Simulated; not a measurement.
**SnO (zincblende type): from bands to localised orbitals**

Aim: build maximally localised Wannier functions for SnO (zincblende type) from several sets of trial orbitals, and check spreads and centres, and how well the models interpolate the bands. The runs, in order: PBE, anion s p, 6×6×6; PBE, anion s p, 4×4×4; PBE, anion s p, 8×8×8; PBE, anion p, 6×6×6; PBE, cation s and anion p, disentangled, 6×6×6; r2SCAN, anion s p, 6×6×6; r2SCAN, cation s and anion p, disentangled, 6×6×6; r2SCAN, anion p, 6×6×6 (level, trial orbitals, Wannier mesh).

Computed with an electronic-structure code (plane waves, PAW, unless a step's input says otherwise).

### 1 The system as given

It takes space group F-43m (No. 216, cubic). Conventional cell: a = 5.416 Å, b = 5.416 Å, c = 5.416 Å, α = 90.00°, β = 90.00°, γ = 90.00°. Sn (site symmetry -43m) has 4 O at 2.35 Å in its first shell of neighbours. Around O (site symmetry -43m) lie 4 Sn at 2.35 Å.

As a file:

```cif
data_structure
_symmetry_space_group_name_H-M 'F-43m'
_symmetry_Int_Tables_number 216
_cell_length_a 5.4164
_cell_length_b 5.4164
_cell_length_c 5.4164
_cell_angle_alpha 90.000
_cell_angle_beta 90.000
_cell_angle_gamma 90.000
_cell_volume 158.91
loop_
_atom_site_label
_atom_site_type_symbol
_atom_site_symmetry_multiplicity
_atom_site_Wyckoff_symbol
_atom_site_fract_x
_atom_site_fract_y
_atom_site_fract_z
_atom_site_occupancy
Sn1 Sn 4 a 0.00000 0.00000 0.00000 1
O1 O 4 d 0.25000 0.25000 0.75000 1
```

The cell was relaxed beforehand with r2SCAN; those runs aren't shown. No run includes spin-orbit coupling, which matters for Sn.

### 2 PBE, anion s p, 6×6×6

The input, input.yaml:

```yaml
crystal:
  lattice:
    - [0.0, 2.7082147176, 2.7082147176]
    - [2.7082147176, 0.0, 2.7082147176]
    - [2.7082147176, 2.7082147176, 0.0]
  atoms:
    - { symbol: Sn, position: [0.0, 0.0, 0.0] }
    - { symbol: O, position: [0.25, 0.25, 0.25] }
kpoints:
  mp_grid: { grid: [6, 6, 6] }
  band_path:
    path:
      - [[0.0, 0.0, 0.0], [-0.5, -0.5, 2.295369654291e-33], [-0.375, -0.375, 0.25]]
      - [[-0.375, -7.037746508571e-17, 0.375], [0.0, 0.0, 0.0], [4.372343808266e-18, 4.372343808266e-18, 0.5], [-0.5, -0.25, 0.25], [-0.5, -0.5, 2.295369654291e-33]]
    npoints: 10
hamiltonian:
  xc: pbe
scf:
  occupations: { method: fermi_dirac, width: 0.02 }
  n_extra_bands: 6
output:
  forces: false
  stress: false
  eigenvalues: true
  wannier:
    kmesh: [6, 6, 6]
    projections: [{ species: O, l: s, shell: 2 }, { species: O, l: p, shell: 2 }]
    minimise: true
    write_hr: true
    conv_tol: 1.0e-08
    max_iter: 3000
```

On the command line:

```bash
$ dft run input.yaml --threads 4 --pin off --max-ram 3686MiB --backend cpu --events-out ev --progress --plain --runs-dir out
```

The log of the run:

```text
Warning: RAYON_NUM_THREADS=4 ignored (pool sized by the plan → 4); use --threads N
scf.n_extra_bands = 6 over 10 filled bands (N_el = 20.0): the run solves 16 bands
Engine: dft, aarch64-unknown-linux-gnu
Pseudopotentials: kind: paw
Pseudopotential: Sn, paw, valence charge 14, recommended cutoff 420 eV (normal), Sn.paw
Pseudopotential: O, paw, valence charge 6, recommended cutoff 420 eV (normal), O.paw
Functional definition: PBE
  parameter kappa = 0.804
  parameter beta = 0.06672455060314922
  exchange = pbe_x(kappa = kappa, mu = beta*pi^2/3)
  correlation = pbe_c(beta = beta)
Crystal: 2 atoms, lattice volume = 39.726 Å³
Basis set: ecut = 420 eV, 749 PW (Γ)
Bands: 16, of which v1, the nominal top of the filled ones, is band 10 counted from 1 (9 counted from 0)
Symmetry: 24 space group operations
Space group: F-43m (ITA 216), of the structure as read, at distance tolerance 3.4e-5 Å
k-points: 16 of 216 (time reversal used)
Non-local potential: Sn, projectors of the file, l = 0: 2, l = 1: 2, l = 2: 2, l = 3: 2
Non-local potential: O, projectors of the file, l = 0: 2, l = 1: 2, l = 2: 1
PAW form: soft (Blöchl's): semilocal exchange-correlation on the pseudo side does not see the compensation charge
PAW one-centre angular grid: Sn, 590 points (default); XC on 64 Gauss nodes
PAW one-centre angular grid: O, 110 points (default); XC on 64 Gauss nodes
Initial density: superposition of atomic densities (neutral atoms: chi_scale 0, normalization atom), corrected by the library's trained network
Initial wavefunctions: pseudopotential atomic-orbital guess
Functional: x = pbe(κ = 0.804, μ = 0.2195149727645171), c = pbe(β = 0.06672455060314922)
SCF iter   1: F=—  HF=-6590.780359 eV  |F-HF|=—  |Δ(HF+E_count)|=         —  Δρ=5.96e-3  dr2=1.58e-2  ethr=1.77e-3  ⟨swp⟩=5.9  Hψ=1366  notcnv=0
preconditioner: auto → LDOS  [insulator: Δε(μ)=0.481 eV  Ē_g=21.414 eV  σ=0.020 eV  W_gap=0.75  n_scr=14 (ndim 8)  ℏωp=26.3 eV  f_vac=0.025  D(μ)=1.04/eV (n_scr^D=8)  ε∞_Penn≈2.5  β→1.0]
SCF iter   2: F=—  HF=-6590.777043 eV  |F-HF|=—  |Δ(HF+E_count)|=   3.32e-3  Δρ=1.98e-3  dr2=8.83e-4  ethr=7.89e-5  ⟨swp⟩=2.2  Hψ=503  notcnv=0  defer=28
SCF iter   3: F=—  HF=-6590.776926 eV  |F-HF|=—  |Δ(HF+E_count)|=   1.17e-4  Δρ=5.12e-4  dr2=6.95e-5  ethr=4.42e-6  ⟨swp⟩=3.0  Hψ=455  notcnv=0  defer=28
SCF iter   4: F=—  HF=-6590.776933 eV  |F-HF|=—  |Δ(HF+E_count)|=   6.73e-6  Δρ=1.96e-4  dr2=2.01e-5  ethr=3.47e-7  ⟨swp⟩=2.0  Hψ=350  notcnv=0  defer=28
SCF iter   5: F=—  HF=-6590.776920 eV  |F-HF|=—  |Δ(HF+E_count)|=   1.29e-5  Δρ=3.95e-5  dr2=5.13e-7  ethr=1.01e-7  ⟨swp⟩=2.0  Hψ=386  notcnv=0  defer=28
SCF iter   6: F=-6590.776920 eV  HF=-6590.776920 eV  |F-HF|=2.84e-9  |Δ(HF+E_count)|=   1.16e-7  Δρ=6.16e-6  dr2=1.27e-8  ethr=5.00e-10  ⟨swp⟩=6.3  Hψ=998  notcnv=0
SCF 1 converged in 6 iterations: F = -6590.776920 eV  dr2 = 1.27e-8
NSCF: frozen V_eff on 62 k-points
NSCF: frozen V_eff on 19 k-points
the Wannier pass solved 19 of the 216 points of its mesh, and has the states at the others by symmetry: states obtained by the crystal's operations at points that were solved too leave a residual of 2.17e-13 eV (read by the count's bands and the next), within 6.67e-6 eV
NSCF: frozen V_eff on 19 k-points
the Wannier pass solved 19 of the 216 points of its mesh, and has the states at the others by symmetry: states obtained by the crystal's operations at points that were solved too leave a residual of 1.80e-13 eV (read by the count's bands and the next), within 6.67e-6 eV
SCF converged after 6 iterations
Free energy (F): -6590.776920 eV
Harris-Foulkes:  -6590.776920 eV  (|F-HF|=2.84e-9)
Internal energy: -6590.775669 eV  (E = F + TS)
E sigma→0 (E₀):  -6590.776295 eV
Entropy (-TS):   -0.001251 eV (-0.625 meV/atom)
Fermi energy:    8.648706 eV
--- Per-component energies (eV) ---
  E_band       = -118.054136
  E_kinetic    = 359.137484
  E_local      = -1332.492434  (includes V_loc(G=0)·N_el)
  E_nonlocal   = 15.206751
  E_hartree    = 707.889027
  E_xc         = -456.865665
  E_vxc        = -190.404566  (∫ρ·V_xc dr)
  E_paw        = -4290.654855  (= ΣΔE_a)
  E_vpaw       = -385.284131  (= ΣTr[D̂ρ^β])
  E_aug_tail   = 0.002332  (compensation charges beyond the density's cutoff)
  E_ewald      = -1592.998308
  E_smearing   = -0.001251  (= −TS)
  E_closure    = -0.000000  (closes the sum)
  Σ components = -6590.776920   (vs F -6590.776920, Δ=0.00e0)
--- Band table (eV; the first three rows and the last of 16) ---
  k-point 0: bands = ["-13.1372", "-13.1372", "-13.1372", "-13.0911", "-13.0911", "-10.3339", "2.3198", "4.9602", "4.9602", "4.9602", "13.1020", "13.1020", "13.1020", "17.6774", "20.0720", "20.0720"]
  k-point 1: bands = ["-13.1702", "-13.1299", "-13.1299", "-13.0902", "-13.0902", "-10.1874", "1.8198", "4.8452", "4.8452", "5.4165", "11.8341", "13.2162", "13.2162", "18.2298", "19.3093", "19.3093"]
  k-point 2: bands = ["-13.2327", "-13.1238", "-13.1238", "-13.0796", "-13.0796", "-9.8779", "0.9986", "4.6329", "4.6329", "6.0382", "10.5921", "13.2798", "13.2798", "17.3596", "19.2683", "19.2683"]
  k-point 15: bands = ["-13.3042", "-13.1119", "-13.0978", "-13.0775", "-13.0702", "-9.5261", "0.9149", "3.4880", "3.5027", "8.6267", "9.1774", "12.1130", "13.1554", "15.8235", "20.5146", "21.2743"]
Wannier search: line search 1 of at most 3000: gauge-dependent spread (as the search counts it) 1.9280540 Å², largest recent change 1.2e-1 Å² and fall left 5.6e-4 Å² against conv_tol 1.0e-8 Å², 0 stops escaped
```

Run time: 1.3 s. Hardware: 4 threads of Arm Neoverse V2, shared host; peak memory 0.3 GiB.

wannier.win names the bands that the functions span: 6, combinations of 8-11 (counted from 1; 10 are filled by count, though the bands overlap). Combinations are drawn from entangled bands, so such a model needn't follow any one band.

The head of wannier.spreads.toml:

```toml
omega_i_ang2 = 8.48191547439643
omega_d_ang2 = 0.22741879487911099
omega_od_ang2 = 0.4197328054167857
omega_total_ang2 = 9.129067074692328
least_projectability = 0.3375284396918883
b_vectors_match_mmn = true
n_iter = 22
converged = true
rejected_fitted_steps = 0
```

The functions (centres in Å, on-site energies from the highest level of the last filled band):

```csv
n,x,y,z,spread (Å²),on-site (eV),nearest atoms,distance (Å)
1,1.007,1.702,1.702,2.282,-7.239,O2,0.60
2,1.702,1.007,1.702,2.282,-7.239,O2,0.60
3,1.007,1.007,1.007,2.282,-7.239,O2,0.60
4,1.702,1.702,1.007,2.282,-7.239,O2,0.60
```

The largest hoppings ⟨m, 0|H|n, R⟩, one of each Hermitian pair (signs follow the phases of the functions):

```csv
m,n,R,distance (Å),t (eV)
1,3,0 0 0,0.98,-3.711
2,3,0 0 0,0.98,-3.711
1,2,0 0 0,0.98,-3.711
3,4,0 0 0,0.98,-3.711
1,4,0 0 0,0.98,-3.711
2,4,0 0 0,0.98,-3.711
1,4,1 0 -1,2.85,0.768
4,3,0 0 1,2.85,0.768
2,4,0 1 -1,2.85,0.768
1,2,1 -1 0,2.85,0.768
2,3,0 1 0,2.85,0.768
1,3,1 0 0,2.85,0.768
2,4,0 1 0,3.45,-0.211
4,2,0 0 1,3.45,-0.211
```

Interpolated bands at the corners of the path, eV from the highest level of the last filled band:

```csv
point,e1,e2,e3,e4
Γ,-19.00,-3.71,-3.71,-3.71
X,-18.21,-4.89,-4.89,-0.19
U,-18.21,-5.51,-4.67,-0.29
K,-18.21,-5.51,-4.67,-0.29
Γ,-19.00,-3.71,-3.71,-3.71
L,-18.38,-4.14,-4.14,-0.62
W,-18.19,-5.29,-5.22,0.06
X,-18.21,-4.89,-4.89,-0.19
```

Along the path each interpolated band stays within 0.00, 0.08, 0.03, 1.82 eV of the nearest computed level, from the lowest band up.

Misses of an eV or more mean that the model does not follow those bands.

### 3 PBE, anion s p, 4×4×4

input.yaml: that of step 2 with these lines changed.

```diff
@@ -25,3 +25,3 @@
   wannier:
-    kmesh: [6, 6, 6]
+    kmesh: [4, 4, 4]
     projections: [{ species: O, l: s, shell: 2 }, { species: O, l: p, shell: 2 }]
```

On the command line:

```bash
$ dft run input.yaml --threads 4 --pin off --max-ram 3686MiB --backend cpu --events-out ev --progress --plain --runs-dir out
```

The log of the run:

```text
Warning: RAYON_NUM_THREADS=4 ignored (pool sized by the plan → 4); use --threads N
scf.n_extra_bands = 6 over 10 filled bands (N_el = 20.0): the run solves 16 bands
[... 9 set-up lines as earlier in the session ...]
Crystal: 2 atoms, lattice volume = 39.726 Å³
Basis set: ecut = 420 eV, 749 PW (Γ)
Bands: 16, of which v1, the nominal top of the filled ones, is band 10 counted from 1 (9 counted from 0)
[... 2 set-up lines as earlier in the session ...]
k-points: 16 of 216 (time reversal used)
[... 8 set-up lines as earlier in the session ...]
SCF iter   1: F=—  HF=-6590.780359 eV  |F-HF|=—  |Δ(HF+E_count)|=         —  Δρ=5.96e-3  dr2=1.58e-2  ethr=1.77e-3  ⟨swp⟩=5.9  Hψ=1366  notcnv=0
preconditioner: auto → LDOS  [insulator: Δε(μ)=0.481 eV  Ē_g=21.414 eV  σ=0.020 eV  W_gap=0.75  n_scr=14 (ndim 8)  ℏωp=26.3 eV  f_vac=0.025  D(μ)=1.04/eV (n_scr^D=8)  ε∞_Penn≈2.5  β→1.0]
SCF iter   2: F=—  HF=-6590.777043 eV  |F-HF|=—  |Δ(HF+E_count)|=   3.32e-3  Δρ=1.98e-3  dr2=8.83e-4  ethr=7.89e-5  ⟨swp⟩=2.2  Hψ=503  notcnv=0  defer=28
SCF iter   3: F=—  HF=-6590.776926 eV  |F-HF|=—  |Δ(HF+E_count)|=   1.17e-4  Δρ=5.12e-4  dr2=6.95e-5  ethr=4.42e-6  ⟨swp⟩=3.0  Hψ=455  notcnv=0  defer=28
SCF iter   4: F=—  HF=-6590.776933 eV  |F-HF|=—  |Δ(HF+E_count)|=   6.73e-6  Δρ=1.96e-4  dr2=2.01e-5  ethr=3.47e-7  ⟨swp⟩=2.0  Hψ=350  notcnv=0  defer=28
SCF iter   5: F=—  HF=-6590.776920 eV  |F-HF|=—  |Δ(HF+E_count)|=   1.29e-5  Δρ=3.95e-5  dr2=5.13e-7  ethr=1.01e-7  ⟨swp⟩=2.0  Hψ=386  notcnv=0  defer=28
SCF iter   6: F=-6590.776920 eV  HF=-6590.776920 eV  |F-HF|=2.84e-9  |Δ(HF+E_count)|=   1.16e-7  Δρ=6.16e-6  dr2=1.27e-8  ethr=5.00e-10  ⟨swp⟩=6.3  Hψ=998  notcnv=0
SCF 1 converged in 6 iterations: F = -6590.776920 eV  dr2 = 1.27e-8
NSCF: frozen V_eff on 62 k-points
NSCF: frozen V_eff on 10 k-points
WARN: eigensolver did not converge in 3 slots of this pass, the one above among them; of largest residual over every band (k=6): 1 band(s) unlocked (lowest unlocked band 15, counted from 0; max residual 5.10e-6 eV among the unlocked bands, 5.10e-6 eV over every band); of lowest unlocked band (k=3): band 15
the Wannier pass solved 10 of the 64 points of its mesh, and has the states at the others by symmetry: states obtained by the crystal's operations at points that were solved too leave a residual of 2.64e-13 eV (read by the count's bands and the next), within 6.67e-6 eV
NSCF: frozen V_eff on 10 k-points
the Wannier pass solved 10 of the 64 points of its mesh, and has the states at the others by symmetry: states obtained by the crystal's operations at points that were solved too leave a residual of 1.75e-13 eV (read by the count's bands and the next), within 6.67e-6 eV
SCF converged after 6 iterations
Free energy (F): -6590.776920 eV
Harris-Foulkes:  -6590.776920 eV  (|F-HF|=2.84e-9)
Internal energy: -6590.775669 eV  (E = F + TS)
E sigma→0 (E₀):  -6590.776295 eV
Entropy (-TS):   -0.001251 eV (-0.625 meV/atom)
Fermi energy:    8.648706 eV
--- Per-component energies (eV) ---
  E_band       = -118.054136
  E_kinetic    = 359.137484
  E_local      = -1332.492434  (includes V_loc(G=0)·N_el)
  E_nonlocal   = 15.206751
  E_hartree    = 707.889027
  E_xc         = -456.865665
  E_vxc        = -190.404566  (∫ρ·V_xc dr)
  E_paw        = -4290.654855  (= ΣΔE_a)
  E_vpaw       = -385.284131  (= ΣTr[D̂ρ^β])
  E_aug_tail   = 0.002332  (compensation charges beyond the density's cutoff)
  E_ewald      = -1592.998308
  E_smearing   = -0.001251  (= −TS)
  E_closure    = -0.000000  (closes the sum)
  Σ components = -6590.776920   (vs F -6590.776920, Δ=0.00e0)
--- Band table (eV; the first three rows and the last of 16) ---
  k-point 0: bands = ["-13.1372", "-13.1372", "-13.1372", "-13.0911", "-13.0911", "-10.3339", "2.3198", "4.9602", "4.9602", "4.9602", "13.1020", "13.1020", "13.1020", "17.6774", "20.0720", "20.0720"]
  k-point 1: bands = ["-13.1702", "-13.1299", "-13.1299", "-13.0902", "-13.0902", "-10.1874", "1.8198", "4.8452", "4.8452", "5.4165", "11.8341", "13.2162", "13.2162", "18.2298", "19.3093", "19.3093"]
  k-point 2: bands = ["-13.2327", "-13.1238", "-13.1238", "-13.0796", "-13.0796", "-9.8779", "0.9986", "4.6329", "4.6329", "6.0382", "10.5921", "13.2798", "13.2798", "17.3596", "19.2683", "19.2683"]
  k-point 15: bands = ["-13.3042", "-13.1119", "-13.0978", "-13.0775", "-13.0702", "-9.5261", "0.9149", "3.4880", "3.5027", "8.6267", "9.1774", "12.1130", "13.1554", "15.8235", "20.5146", "21.2743"]
Wannier search: line search 1 of at most 3000: gauge-dependent spread (as the search counts it) 1.6876797 Å², largest recent change 6.0e-2 Å² and fall left 5.2e-4 Å² against conv_tol 1.0e-8 Å², 0 stops escaped
```

Run time: 1 s. Hardware: 4 threads of Arm Neoverse V2, shared host; peak memory 0.28 GiB.

The eigensolver's warning concerns residuals under 0.0001 eV, too small to move the results.

wannier.win names the bands that the functions span: 6, combinations of 8-11 (counted from 1; 10 are filled by count, though the bands overlap). Combinations are drawn from entangled bands, so such a model needn't follow any one band.

The head of wannier.spreads.toml:

```toml
omega_i_ang2 = 7.473355953959924
omega_d_ang2 = 0.20883009429980504
omega_od_ang2 = 0.46701181108995776
omega_total_ang2 = 8.149197859349687
least_projectability = 0.3516239418951203
b_vectors_match_mmn = true
n_iter = 19
converged = true
rejected_fitted_steps = 1
```

The functions (centres in Å, on-site energies from the highest level of the last filled band):

```csv
n,x,y,z,spread (Å²),on-site (eV),nearest atoms,distance (Å)
1,1.025,1.025,1.025,2.037,-7.228,O2,0.57
2,1.683,1.025,1.683,2.037,-7.228,O2,0.57
3,1.025,1.683,1.683,2.037,-7.228,O2,0.57
4,1.683,1.683,1.025,2.037,-7.228,O2,0.57
```

Along the path each interpolated band stays within 0.01, 0.15, 0.07, 1.82 eV of the nearest computed level, from the lowest band up.

Misses of an eV or more mean that the model does not follow those bands.

(Part 1 of 3 ends here.)
